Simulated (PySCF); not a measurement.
# C3H3BrN2: NMR shieldings, spin-spin couplings, relativistic core levels, part 2 of 2

PySCF 2.14.0. Atoms count from 0. The steps go on from the part before.

## 8. NMR shieldings: PBE0/pcJ-1 Br:dyall-v2z, spin-free

The job: settings as JSON, then the geometry in Å.

```
{"job": {"kind": "hnmr", "xc": "PBE0", "basis": {"default": "pcJ-1", "Br": "dyall-v2z"}, "rel": "sf"}, "charge": 0, "multiplicity": 1}
Br     1.542773    -0.908469    -0.380714
C     -0.301769    -1.133695    -0.500622
C     -1.020529    -2.346771    -0.591863
N     -2.322565    -2.114949    -0.661213
N     -2.443378    -0.793589    -0.617943
C     -1.263199    -0.140656    -0.520623
H     -0.630170    -3.362942    -0.607631
H     -3.366018    -0.379618    -0.657655
H     -1.183576     0.942391    -0.473577
```

Method: PBE0/pcJ-1 Br:dyall-v2z GIAO NMR shielding, spin-free X2C, Gaussian nuclei, gas phase.

What it wrote:

```text
spin-free SCF
coarse grid: 40528 points
cycle   1  E = -2831.4383936966  dE =  1.087e+00  |g| = 3.689e-01  |ddm| = 3.012e+00
cycle   2  E = -2831.4280603965  dE =  1.033e-02  |g| = 3.974e-01  |ddm| = 7.236e-01
cycle   3  E = -2831.4586282787  dE = -3.057e-02  |g| = 1.337e-01  |ddm| = 4.104e-01
cycle   4  E = -2831.4621166143  dE = -3.488e-03  |g| = 3.441e-02  |ddm| = 1.048e-01
cycle   5  E = -2831.4623573493  dE = -2.407e-04  |g| = 1.130e-02  |ddm| = 3.170e-02
cycle   6  E = -2831.4623855557  dE = -2.821e-05  |g| = 2.261e-03  |ddm| = 1.013e-02
cycle   7  E = -2831.4623865620  dE = -1.006e-06  |g| = 9.204e-04  |ddm| = 2.549e-03
final grid: 84800 points
cycle   8  E = -2831.4625590544  dE =  2.861e-07  |g| = 1.637e-03  |ddm| = 2.547e-03
cycle   9  E = -2831.4625577083  dE =  1.346e-06  |g| = 2.881e-03  |ddm| = 3.873e-03
cycle  10  E = -2831.4625596026  dE = -1.894e-06  |g| = 2.925e-04  |ddm| = 2.569e-03
cycle  11  E = -2831.4625596169  dE = -1.426e-08  |g| = 1.624e-04  |ddm| = 3.979e-04
cycle  12  E = -2831.4625596224  dE = -5.565e-09  |g| = 2.960e-05  |ddm| = 1.350e-04
converged SCF energy = -2831.4625596224
check of the scalar solution
cycle   1  E = -2831.4625596224  dE = -2.831e+03  |FDS-SDF| = 2.960e-05
cycle   2  E = -2831.4625596224  dE =  5.366e-11  |FDS-SDF| = 3.152e-05
converged, E = -2831.4625596224

Field gradients (au) and densities at the nuclei (bohr^-3)
atom        Vxx        Vyy        Vzz        centre      nuclear mean
  0 Br    -4.2654    -4.3321     8.5975      40813.771      40754.018
  1 C     -0.0611    -0.2121     0.2732        125.833        125.831
  2 C      0.0027     0.1357    -0.1384        125.884        125.882
  3 N      0.1992     0.7949    -0.9941        204.881        204.876
  4 N      0.2172     0.4933    -0.7105        204.191        204.186
  5 C      0.0595     0.1264    -0.1859        125.847        125.844
  6 H     -0.1385    -0.1640     0.3024          0.469          0.469
  7 H     -0.1577    -0.2213     0.3789          0.466          0.466
  8 H     -0.1362    -0.1690     0.3053          0.465          0.465
without picture change
  0 Br                           8.8909                     66241.097

Core orbital energies (eV)
atom   shell        mean    spread
  0 Br 1s       -13365.029   0.000
  0 Br 2s        -1754.209   0.000
  0 Br 3s         -247.196   0.000
  0 Br 4s          -22.741   0.000
  0 Br 2p        -1545.967   0.110
  0 Br 3p         -180.816   0.380
  0 Br 3d          -70.906   0.422

Shielding tensors (ppm)
atom      isotropic    diamagn.    paramagn.     s11        s22        s33       span
  0 Br     2319.67     3137.80     -818.13    1797.20    2167.85    2993.98    1196.78
  1 C        65.52      248.66     -183.14      -2.90      75.63     123.82     126.71
  2 C        38.80      249.13     -210.33     -47.11      42.46     121.06     168.17
  3 N       -77.05      324.82     -401.87    -328.10     -88.68     185.62     513.72
  4 N        45.76      329.79     -284.03     -66.92      69.96     134.23     201.15
  5 C        52.43      251.07     -198.65     -28.42      50.96     134.74     163.16
  6 H        23.83       27.04       -3.21      20.59      23.07      27.85       7.26
  7 H        22.28       30.82       -8.54      16.68      22.69      27.47      10.79
  8 H        23.94       29.96       -6.02      20.91      24.12      26.79       5.87
```

Run time: 41 s. Hardware: 1 thread of Arm Neoverse V2, shared host; peak memory 1.2 GiB.

## 9. NMR shieldings: PBE0/pcJ-1 Br:dyall-v2z, spin-free

The job, as its differences from that of step 8:

```diff
@@ -1,2 +1,2 @@
-{"job": {"kind": "hnmr", "xc": "PBE0", "basis": {"default": "pcJ-1", "Br": "dyall-v2z"}, "rel": "sf"}, "charge": 0, "multiplicity": 1}
+{"job": {"kind": "hnmr", "xc": "PBE0", "basis": {"default": "pcJ-1", "Br": "dyall-v2z"}, "rel": "sf", "two": true}, "charge": 0, "multiplicity": 1}
 Br     1.542773    -0.908469    -0.380714
```

With the program's defaults for keys left out, this is: PBE0/pcJ-1 Br:dyall-v2z GIAO NMR shielding, X2C without spin-orbit coupling but with the spin-dependent field terms, Gaussian nuclei, gas phase.

What it wrote:

```text
spin-free SCF
coarse grid: 40528 points
cycle   1  E = -2831.4383936966  dE =  1.087e+00  |g| = 3.689e-01  |ddm| = 3.012e+00
cycle   2  E = -2831.4280603965  dE =  1.033e-02  |g| = 3.974e-01  |ddm| = 7.236e-01
cycle   3  E = -2831.4586282787  dE = -3.057e-02  |g| = 1.337e-01  |ddm| = 4.104e-01
cycle   4  E = -2831.4621166143  dE = -3.488e-03  |g| = 3.441e-02  |ddm| = 1.048e-01
cycle   5  E = -2831.4623573493  dE = -2.407e-04  |g| = 1.130e-02  |ddm| = 3.170e-02
cycle   6  E = -2831.4623855557  dE = -2.821e-05  |g| = 2.261e-03  |ddm| = 1.013e-02
cycle   7  E = -2831.4623865620  dE = -1.006e-06  |g| = 9.204e-04  |ddm| = 2.549e-03
final grid: 84800 points
cycle   8  E = -2831.4625590544  dE =  2.861e-07  |g| = 1.637e-03  |ddm| = 2.547e-03
cycle   9  E = -2831.4625577083  dE =  1.346e-06  |g| = 2.881e-03  |ddm| = 3.873e-03
cycle  10  E = -2831.4625596026  dE = -1.894e-06  |g| = 2.925e-04  |ddm| = 2.569e-03
cycle  11  E = -2831.4625596169  dE = -1.426e-08  |g| = 1.624e-04  |ddm| = 3.979e-04
cycle  12  E = -2831.4625596224  dE = -5.565e-09  |g| = 2.960e-05  |ddm| = 1.350e-04
converged SCF energy = -2831.4625596224
two-component SCF
cycle   1  E = -2831.4625596221  dE = -2.831e+03  |FDS-SDF| = 2.960e-05
cycle   2  E = -2831.4625596221  dE =  4.184e-11  |FDS-SDF| = 3.152e-05
converged, E = -2831.4625596221

Field gradients (au) and densities at the nuclei (bohr^-3)
atom        Vxx        Vyy        Vzz        centre      nuclear mean
  0 Br    -4.2654    -4.3321     8.5975      40813.771      40754.018
  1 C     -0.0611    -0.2121     0.2732        125.833        125.831
  2 C      0.0027     0.1357    -0.1384        125.884        125.882
  3 N      0.1992     0.7949    -0.9941        204.881        204.876
  4 N      0.2172     0.4933    -0.7105        204.191        204.186
  5 C      0.0595     0.1264    -0.1859        125.847        125.844
  6 H     -0.1385    -0.1640     0.3024          0.469          0.469
  7 H     -0.1577    -0.2213     0.3789          0.466          0.466
  8 H     -0.1362    -0.1690     0.3053          0.465          0.465
without picture change
  0 Br                           8.8909                     66241.097

Core orbital energies (eV)
atom   shell        mean    spread
  0 Br 1s       -13365.029   0.000
  0 Br 2s        -1754.209   0.000
  0 Br 3s         -247.196   0.000
  0 Br 4s          -22.741   0.000
  0 Br 2p1/2     -1546.040   0.000
  0 Br 2p3/2     -1545.930   0.001
  0 Br 3p1/2      -181.068   0.000
  0 Br 3p3/2      -180.690   0.004
  0 Br 3d3/2       -71.064   0.112
  0 Br 3d5/2       -70.800   0.307

Shielding tensors (ppm)
atom      isotropic    diamagn.    paramagn.     s11        s22        s33       span
  0 Br     2582.92     2985.14     -402.22    2060.73    2431.26    3256.77    1196.04
  1 C        66.67      247.76     -181.10      -1.79      76.82     124.97     126.76
  2 C        39.90      248.25     -208.35     -45.94      43.52     122.11     168.04
  3 N       -74.91      323.36     -398.27    -325.89     -86.69     187.85     513.73
  4 N        47.64      328.34     -280.70     -65.02      71.81     136.13     201.14
  5 C        53.52      250.19     -196.67     -27.30      52.07     135.79     163.08
  6 H        23.82       27.04       -3.22      20.57      23.06      27.84       7.27
  7 H        22.26       30.82       -8.56      16.66      22.67      27.46      10.79
  8 H        23.93       29.96       -6.03      20.90      24.12      26.77       5.87
```

Run time: 97 s. Hardware: 1 thread of Arm Neoverse V2, shared host; peak memory 1.4 GiB.

## 10. Spin-spin couplings: PBE0/pcJ-1 Br:dyall-v2z, spin-free

The job, as its differences from that of step 9:

```diff
@@ -1,2 +1,2 @@
-{"job": {"kind": "hnmr", "xc": "PBE0", "basis": {"default": "pcJ-1", "Br": "dyall-v2z"}, "rel": "sf", "two": true}, "charge": 0, "multiplicity": 1}
+{"job": {"kind": "hj", "xc": "PBE0", "basis": {"default": "pcJ-1", "Br": "dyall-v2z"}, "rel": "sf", "atoms": [0]}, "charge": 0, "multiplicity": 1}
 Br     1.542773    -0.908469    -0.380714
```

Method: PBE0/pcJ-1 Br:dyall-v2z indirect spin-spin coupling, X2C without spin-orbit coupling, Gaussian nuclei, gas phase.

What it wrote:

```text
spin-free SCF
coarse grid: 40528 points
cycle   1  E = -2831.4383936966  dE =  1.087e+00  |g| = 3.689e-01  |ddm| = 3.012e+00
cycle   2  E = -2831.4280603965  dE =  1.033e-02  |g| = 3.974e-01  |ddm| = 7.236e-01
cycle   3  E = -2831.4586282787  dE = -3.057e-02  |g| = 1.337e-01  |ddm| = 4.104e-01
cycle   4  E = -2831.4621166143  dE = -3.488e-03  |g| = 3.441e-02  |ddm| = 1.048e-01
cycle   5  E = -2831.4623573493  dE = -2.407e-04  |g| = 1.130e-02  |ddm| = 3.170e-02
cycle   6  E = -2831.4623855557  dE = -2.821e-05  |g| = 2.261e-03  |ddm| = 1.013e-02
cycle   7  E = -2831.4623865620  dE = -1.006e-06  |g| = 9.204e-04  |ddm| = 2.549e-03
final grid: 84800 points
cycle   8  E = -2831.4625590544  dE =  2.861e-07  |g| = 1.637e-03  |ddm| = 2.547e-03
cycle   9  E = -2831.4625577083  dE =  1.346e-06  |g| = 2.881e-03  |ddm| = 3.873e-03
cycle  10  E = -2831.4625596026  dE = -1.894e-06  |g| = 2.925e-04  |ddm| = 2.569e-03
cycle  11  E = -2831.4625596169  dE = -1.426e-08  |g| = 1.624e-04  |ddm| = 3.979e-04
cycle  12  E = -2831.4625596224  dE = -5.565e-09  |g| = 2.960e-05  |ddm| = 1.350e-04
converged SCF energy = -2831.4625596224
two-component SCF
cycle   1  E = -2831.4625596221  dE = -2.831e+03  |FDS-SDF| = 2.960e-05
cycle   2  E = -2831.4625596221  dE =  4.184e-11  |FDS-SDF| = 3.152e-05
converged, E = -2831.4625596221

Indirect spin-spin couplings
  i        j     bonds      J/Hz   K/1e19 T2/J   anisotropy/Hz
  0  79Br   1  13C    1     -213.33     -280.88       224.0
  0  79Br   2  13C    2       -4.95       -6.51        51.2
  0  79Br   3  15N    3        5.66      -18.48        -7.3
  0  79Br   4  15N    3        3.56      -11.63       -18.1
  0  79Br   5  13C    2        0.58        0.77        67.6
  0  79Br   6   1H    3       -1.22       -0.40         5.4
  0  79Br   7   1H    4       -2.39       -0.79         8.5
  0  79Br   8   1H    3       -1.54       -0.51         7.8
```

It took 86 s on 1 thread of Arm Neoverse V2, shared host; peak memory 1.1 GiB.

## 11. NMR shieldings: PBE0/pcJ-1 Br:dyall-v2z (no two-electron spin-orbit screening), spin–orbit

The job, as its differences from that of step 10:

```diff
@@ -1,2 +1,2 @@
-{"job": {"kind": "hj", "xc": "PBE0", "basis": {"default": "pcJ-1", "Br": "dyall-v2z"}, "rel": "sf", "atoms": [0]}, "charge": 0, "multiplicity": 1}
+{"job": {"kind": "hnmr", "xc": "PBE0", "basis": {"default": "pcJ-1", "Br": "dyall-v2z"}, "rel": "so", "snso": false}, "charge": 0, "multiplicity": 1}
 Br     1.542773    -0.908469    -0.380714
```

With the program's defaults for keys left out, this is: PBE0/pcJ-1 Br:dyall-v2z GIAO NMR shielding, X2C with spin-orbit coupling, one-electron part alone, Gaussian nuclei, gas phase.

What it wrote:

```text
spin-free SCF
coarse grid: 40528 points
cycle   1  E = -2831.4383936966  dE =  1.087e+00  |g| = 3.689e-01  |ddm| = 3.012e+00
cycle   2  E = -2831.4280603965  dE =  1.033e-02  |g| = 3.974e-01  |ddm| = 7.236e-01
cycle   3  E = -2831.4586282787  dE = -3.057e-02  |g| = 1.337e-01  |ddm| = 4.104e-01
cycle   4  E = -2831.4621166143  dE = -3.488e-03  |g| = 3.441e-02  |ddm| = 1.048e-01
cycle   5  E = -2831.4623573493  dE = -2.407e-04  |g| = 1.130e-02  |ddm| = 3.170e-02
cycle   6  E = -2831.4623855557  dE = -2.821e-05  |g| = 2.261e-03  |ddm| = 1.013e-02
cycle   7  E = -2831.4623865620  dE = -1.006e-06  |g| = 9.204e-04  |ddm| = 2.549e-03
final grid: 84800 points
cycle   8  E = -2831.4625590544  dE =  2.861e-07  |g| = 1.637e-03  |ddm| = 2.547e-03
cycle   9  E = -2831.4625577083  dE =  1.346e-06  |g| = 2.881e-03  |ddm| = 3.873e-03
cycle  10  E = -2831.4625596026  dE = -1.894e-06  |g| = 2.925e-04  |ddm| = 2.569e-03
cycle  11  E = -2831.4625596169  dE = -1.426e-08  |g| = 1.624e-04  |ddm| = 3.979e-04
cycle  12  E = -2831.4625596224  dE = -5.565e-09  |g| = 2.960e-05  |ddm| = 1.350e-04
converged SCF energy = -2831.4625596224
two-component SCF
cycle   1  E = -2831.3872555799  dE = -2.831e+03  |FDS-SDF| = 2.324e+01
cycle   2  E = -2831.5507791530  dE = -1.635e-01  |FDS-SDF| = 1.028e-01
cycle   3  E = -2831.5509298614  dE = -1.507e-04  |FDS-SDF| = 4.405e-03
cycle   4  E = -2831.5509401512  dE = -1.029e-05  |FDS-SDF| = 2.121e-03
cycle   5  E = -2831.5509414579  dE = -1.307e-06  |FDS-SDF| = 9.940e-04
cycle   6  E = -2831.5509420206  dE = -5.627e-07  |FDS-SDF| = 1.708e-04
cycle   7  E = -2831.5509420414  dE = -2.080e-08  |FDS-SDF| = 1.209e-04
cycle   8  E = -2831.5509420449  dE = -3.561e-09  |FDS-SDF| = 2.283e-05
converged, E = -2831.5509420449

Field gradients (au) and densities at the nuclei (bohr^-3)
atom        Vxx        Vyy        Vzz        centre      nuclear mean
  0 Br    -4.2605    -4.3269     8.5874      40817.501      40757.748
  1 C     -0.0604    -0.2117     0.2721        125.834        125.832
  2 C      0.0027     0.1358    -0.1384        125.884        125.882
  3 N      0.1992     0.7949    -0.9941        204.881        204.876
  4 N      0.2172     0.4933    -0.7105        204.192        204.186
  5 C      0.0595     0.1264    -0.1860        125.847        125.844
  6 H     -0.1385    -0.1640     0.3024          0.469          0.469
  7 H     -0.1577    -0.2213     0.3789          0.466          0.466
  8 H     -0.1363    -0.1690     0.3053          0.465          0.465
without picture change
  0 Br                           8.8768                     66240.475

Core orbital energies (eV)
atom   shell        mean    spread
  0 Br 1s       -13364.828   0.000
  0 Br 2s        -1754.168   0.000
  0 Br 3s         -247.186   0.000
  0 Br 4s          -22.739   0.000
  0 Br 2p1/2     -1579.765   0.000
  0 Br 2p3/2     -1529.506   0.073
  0 Br 3p1/2      -185.772   0.000
  0 Br 3p3/2      -178.403   0.248
  0 Br 3d3/2       -71.815   0.281
  0 Br 3d5/2       -70.295   0.376

Shielding tensors (ppm)
atom      isotropic    diamagn.    paramagn.     s11        s22        s33       span
  0 Br     2634.82     2988.11     -353.29    2170.59    2531.86    3202.01    1031.42
  1 C        83.95      247.75     -163.80      -0.05     103.91     147.99     148.04
  2 C        39.64      248.20     -208.56     -46.10      43.74     121.28     167.38
  3 N       -75.06      323.42     -398.48    -326.13     -86.16     187.10     513.22
  4 N        46.93      328.25     -281.32     -65.53      71.74     134.58     200.10
  5 C        53.04      250.17     -197.13     -27.10      52.03     134.19     161.29
  6 H        23.72       27.05       -3.33      20.48      22.99      27.70       7.21
  7 H        22.27       30.81       -8.54      16.86      22.53      27.42      10.56
  8 H        23.83       29.96       -6.13      20.84      24.11      26.56       5.72
```

It took 1.9 min on 1 thread of Arm Neoverse V2, shared host; peak memory 1.4 GiB.

From this job:

| quantity | value |
| --- | --- |
| energy from spin-orbit coupling | -0.0884 Eh |

## 12. Shieldings side by side

| run | Br0 | C1 | N3 | N4 | C5 | C2 | H6 | time |
| --- | --- | --- | --- | --- | --- | --- | --- | --- |
| step 3, PBE0/pcJ-1 Br:dyall-v2z, spin–orbit | 2631.9 | 83.1 | -75.1 | 46.9 | 53.1 | 39.7 | 23.7 | 2.1 min |
| step 6, PBE0/pcJ-1 Br:dyall-v2z, non-relativistic | 2320.2 | 67.4 | -77.0 | 45.7 | 52.2 | 38.6 | 23.8 | 38 s |
| step 8, PBE0/pcJ-1 Br:dyall-v2z, spin-free | 2319.7 | 65.5 | -77.1 | 45.8 | 52.4 | 38.8 | 23.8 | 41 s |
| step 9, PBE0/pcJ-1 Br:dyall-v2z, spin-free with spin-dependent field terms | 2582.9 | 66.7 | -74.9 | 47.6 | 53.5 | 39.9 | 23.8 | 97 s |
| step 11, PBE0/pcJ-1 Br:dyall-v2z (no two-electron spin-orbit screening), spin–orbit (one-electron part alone) | 2634.8 | 84.0 | -75.1 | 46.9 | 53.0 | 39.6 | 23.7 | 1.9 min |

## 13. Results

What follows sums up all 2 parts.

| quantity | value |
| --- | --- |
| point group | Cs |
| rotational constants (main isotopes) | 9.57, 1.27, 1.12 GHz |
| energy from spin-orbit coupling (step 3, PBE0/pcJ-1 Br:dyall-v2z, spin–orbit) | -0.0780 Eh |
| shieldings (step 3, PBE0/pcJ-1 Br:dyall-v2z, spin–orbit) | Br0 2631.9, C1 83.1, C2 39.7, N3 -75.1, N4 46.9, C5 53.1 ppm |
| energy from spin-orbit coupling (step 4, PBE0/pcJ-1 Br:dyall-v2z, spin–orbit) | -0.0780 Eh |
| largest reduced coupling (step 4, PBE0/pcJ-1 Br:dyall-v2z, spin–orbit) | Br0–C1: J = -195.2 Hz, K = -257·10¹⁹ T²/J |
| Br0 3d5/2 binding energy (step 5, PBE0/pcJ-1 Br:dyall-v2z, spin–orbit) | 76.2 eV, 3d3/2 77.3 eV |
| energy from spin-orbit coupling (step 5, PBE0/pcJ-1 Br:dyall-v2z, spin–orbit) | -0.0780 Eh |
| shieldings (step 6, PBE0/pcJ-1 Br:dyall-v2z, non-relativistic) | Br0 2320.2, C1 67.4, C2 38.6, N3 -77.0, N4 45.7, C5 52.2 ppm |
| largest reduced coupling (step 7, PBE0/pcJ-1 Br:dyall-v2z, non-relativistic) | Br0–C1: J = -177.0 Hz, K = -233·10¹⁹ T²/J |
| shieldings (step 8, PBE0/pcJ-1 Br:dyall-v2z, spin-free) | Br0 2319.7, C1 65.5, C2 38.8, N3 -77.1, N4 45.8, C5 52.4 ppm |
| shieldings (step 9, PBE0/pcJ-1 Br:dyall-v2z, spin-free with spin-dependent field terms) | Br0 2582.9, C1 66.7, C2 39.9, N3 -74.9, N4 47.6, C5 53.5 ppm |
| largest reduced coupling (step 10, PBE0/pcJ-1 Br:dyall-v2z, spin-free) | Br0–C1: J = -213.3 Hz, K = -281·10¹⁹ T²/J |
| energy from spin-orbit coupling (step 11, PBE0/pcJ-1 Br:dyall-v2z (no two-electron spin-orbit screening), spin–orbit (one-electron part alone)) | -0.0884 Eh |
| shieldings (step 11, PBE0/pcJ-1 Br:dyall-v2z (no two-electron spin-orbit screening), spin–orbit (one-electron part alone)) | Br0 2634.8, C1 84.0, C2 39.6, N3 -75.1, N4 46.9, C5 53.0 ppm |

In words: The optimisation took 6 steps and gained 0.169 eV; among the close pairs (by a distance rule), C2–N3 changed most, from 1.263 to 1.324 Å. No frequency check was run at this level, so the end point may be a saddle. In step 3, Br0 has the widest tensor, 1041 ppm. Br0 moves most between the runs, by 315 ppm; the labels say what changes from run to run.
